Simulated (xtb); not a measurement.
# GFN0-xTB run of InSiNH6O (SMILES [NH2][InH][O][SiH3])

Aim: the vertical singlet–triplet gap of InSiNH6O at GFN0-xTB, from 2 runs. 

The results are computed with xtb 6.7.1.

18 further runs of the same task are left out: 18 set aside as unsound or not needed.

**1. The molecule**

The species is InSiNH6O (10 atoms), meant as a singlet with charge 0. As SMILES, `[NH2][InH][O][SiH3]`. Geometry: a GFN2-xTB relaxation, a rough one for these elements and not checked as a minimum. This is one conformer, not always the lowest.

Bond lengths: N1–In2 2.047 Å, In2–O3 1.961 Å, O3–Si4 1.610 Å, N1–H5 1.019 Å, N1–H6 1.016 Å, In2–H7 1.696 Å, Si4–H8 1.476 Å, Si4–H9 1.474 Å, Si4–H10 1.463 Å. Some angles: N1–In2–O3 112.8°, In2–O3–Si4 139.5°, N1–In2–H7 136.5°, O3–In2–H7 110.3°, In2–N1–H5 106.7°, In2–N1–H6 114.3°, O3–Si4–H8 109.7°, O3–Si4–H9 111.1°, O3–Si4–H10 104.0°, H5–N1–H6 107.1°.

**2. Energy and forces at GFN0-xTB**

Input file .CHRG:

```
0
```

Input file .UHF:

```
0
```

Input file geom.xyz:

```xyz
10

N     -0.522600     2.185310     0.155870
In     1.056070     0.994580     0.684350
O      0.852530    -0.856230     0.069830
Si    -0.238340    -1.791970    -0.655480
H     -1.332800     1.574080     0.067840
H     -0.757290     2.895900     0.842340
H      2.575960     1.212930     1.404010
H     -1.383520    -2.012750     0.249330
H     -0.733570    -1.165570    -1.893960
H      0.483560    -3.036270    -0.924150
```

Command:

```sh
$ xtb geom.xyz --grad --gfn 0 -P 1 > out.txt
```

Standard output, shortened:

```text
* xtb version 6.7.1
[...]
          :  # basis functions                  40          :
[...]
          :  # electrons                        24          :
[...]
 Zeroth order Hamiltonian       ...        0 min,  0.000 sec ( 10.497%)
[...]
         ::                     SUMMARY                     ::
         :::::::::::::::::::::::::::::::::::::::::::::::::::::
         :: total energy             -12.647037217905 Eh    ::
         :: gradient norm              0.031007739115 Eh/a0 ::
         :: HOMO-LUMO gap              3.648699239201 eV    ::
         ::.................................................::
         :: H0 energy                -12.566679779833 Eh    ::
         :: repulsion energy           0.096495582056 Eh    ::
         :: electrostat energy        -0.174602613051 Eh    ::
         :: -> Gsolv                   0.000000000000 Eh    ::
         ::    -> Gsasa                0.000000000000 Eh    ::
         ::    -> Gshift               0.000000000000 Eh    ::
         :: dispersion energy         -0.002250407078 Eh    ::
         :: short-range corr.         -0.000000000000 Eh    ::
         :: add. restraining           0.000000000000 Eh    ::
         :: total charge               0.000000000000 e     ::
         :::::::::::::::::::::::::::::::::::::::::::::::::::::
[...]
        12        2.0000           -0.4383022             -11.9268 (HOMO)
        13                         -0.3042150              -8.2781 (LUMO)
[...]
     #   Z          covCN         q      C6AA      α(0)
     1   7 N        2.520    -1.098    56.117    11.213
     2  49 In       2.666     0.523   270.453    30.973
     3   8 O        1.521    -0.562    24.216     6.649
     4  14 Si       3.699     0.605   133.833    21.384
     5   1 H        0.881     0.387     0.502     1.109
     6   1 H        0.866     0.390     0.498     1.105
     7   1 H        0.907    -0.020     3.438     2.901
     8   1 H        0.915    -0.083     5.010     3.501
     9   1 H        0.915    -0.073     4.692     3.388
    10   1 H        0.918    -0.069     4.601     3.355
[...]
     #   Z sym  total        # sym  WBO       # sym  WBO       # sym  WBO
 ---------------------------------------------------------------------------
     1   7 N    2.732 --     6 H    0.965     5 H    0.965     2 In   0.677
     2  49 In   2.158 --     7 H    0.800     1 N    0.677     3 O    0.601
     3   8 O    2.090 --     4 Si   1.334     2 In   0.601
     4  14 Si   4.029 --     3 O    1.334    10 H    0.887     8 H    0.882
                             9 H    0.881
     5   1 H    0.976 --     1 N    0.965
     6   1 H    0.975 --     1 N    0.965
     7   1 H    0.934 --     2 In   0.800
     8   1 H    0.910 --     4 Si   0.882
     9   1 H    0.911 --     4 Si   0.881
    10   1 H    0.912 --     4 Si   0.887
 ---------------------------------------------------------------------------
[...]
          | TOTAL ENERGY              -12.647037217905 Eh   |
          | GRADIENT NORM               0.031007739115 Eh/α |
          | HOMO-LUMO GAP               3.648699239201 eV   |
           -------------------------------------------------
[...]
```

Standard error:

```text
normal termination of xtb
```

It took 0.034 s on 1 thread of Intel Xeon Platinum 8559C (Emerald Rapids), shared host.

**3. The triplet, same level**

Input file struc.tmol:

```
$coord
     -0.987570872729      4.129637397406      0.294551611045  n
      1.995683068434      1.879483809030      1.293234073388  in
      1.611048213027     -1.618040199688      0.131959575283  o
     -0.450397324543     -3.386332523546     -1.238677680170  si
     -2.518626978901      2.974580098251      0.128199020295  h
     -1.431070696918      5.472457884304      1.591791903817  h
      4.867858907991      2.292105508342      2.653194376236  h
     -2.614473887942     -3.803546257341      0.471165414653  h
     -1.386246393242     -2.202608079080     -3.579065690996  h
      0.913795964824     -5.737718740417     -1.746390398073  h
$end
```

Command:

```sh
$ xtb struc.tmol --gfn 0 --grad --uhf 2 > run.log
```

Standard output, shortened:

```text
* xtb version 6.7.1
[...]
          :  # basis functions                  40          :
[...]
          :  # electrons                        24          :
[...]
 Zeroth order Hamiltonian       ...        0 min,  0.000 sec (  9.826%)
[...]
         ::                     SUMMARY                     ::
         :::::::::::::::::::::::::::::::::::::::::::::::::::::
         :: total energy             -12.513513092509 Eh    ::
         :: gradient norm              0.083478263889 Eh/a0 ::
         :: HOMO-LUMO gap              2.331523210000 eV    ::
         ::.................................................::
         :: H0 energy                -12.433155654435 Eh    ::
         :: repulsion energy           0.096495582054 Eh    ::
         :: electrostat energy        -0.174602613051 Eh    ::
         :: -> Gsolv                   0.000000000000 Eh    ::
         ::    -> Gsasa                0.000000000000 Eh    ::
         ::    -> Gshift               0.000000000000 Eh    ::
         :: dispersion energy         -0.002250407078 Eh    ::
         :: short-range corr.         -0.000000000000 Eh    ::
         :: add. restraining           0.000000000000 Eh    ::
         :: total charge               0.000000000000 e     ::
         :::::::::::::::::::::::::::::::::::::::::::::::::::::
[...]
        13        1.0000           -0.3042150              -8.2781 (HOMO)
        14                         -0.2185331              -5.9466 (LUMO)
[...]
     #   Z          covCN         q      C6AA      α(0)
     1   7 n        2.520    -1.098    56.117    11.213
     2  49 in       2.666     0.523   270.453    30.973
     3   8 o        1.521    -0.562    24.216     6.649
     4  14 si       3.699     0.605   133.833    21.384
     5   1 h        0.881     0.387     0.502     1.109
     6   1 h        0.866     0.390     0.498     1.105
     7   1 h        0.907    -0.020     3.438     2.901
     8   1 h        0.915    -0.083     5.010     3.501
     9   1 h        0.915    -0.073     4.692     3.388
    10   1 h        0.918    -0.069     4.601     3.355
[...]
          | TOTAL ENERGY              -12.513513092509 Eh   |
          | GRADIENT NORM               0.083478263889 Eh/α |
          | HOMO-LUMO GAP               2.331523210000 eV   |
           -------------------------------------------------
[...]
```

Standard error:

```text
normal termination of xtb
```

Run time: 0.042 s. Hardware: 1 thread of Intel Xeon Platinum 8559C (Emerald Rapids), shared host.

**4. Outcome**

At GFN0-xTB:

```
                                        quantity         value
                           singlet: total energy  -12.64704 Eh
                          singlet: dipole moment        3.62 D
                            singlet: HOMO energy     -11.93 eV
                            singlet: LUMO energy      -8.28 eV
                          singlet: HOMO–LUMO gap       3.65 eV
                      singlet: dispersion energy  -5.91 kJ/mol
               singlet: largest force on an atom    1.093 eV/Å
         singlet: mean polarisability (D4 model)    85.6 bohr³
                           triplet: total energy  -12.51351 Eh
                          triplet: dipole moment        5.13 D
            triplet: HOMO energy (partly filled)      -8.28 eV
                            triplet: LUMO energy      -5.95 eV
                      triplet: dispersion energy  -5.91 kJ/mol
               triplet: largest force on an atom    2.484 eV/Å
         triplet: mean polarisability (D4 model)    85.6 bohr³
vertical energy of the triplet above the singlet      3.633 eV
```

What this shows: The method runs without spin polarisation, so open shells lack the exchange term that lowers high spin: such gaps come out too high and can have the wrong sign. The largest force (singlet) is 1.09 eV/Å: the shape isn't a stationary point for this species at this level. At this shape the triplet lies 3.63 eV (84 kcal/mol) above the singlet.
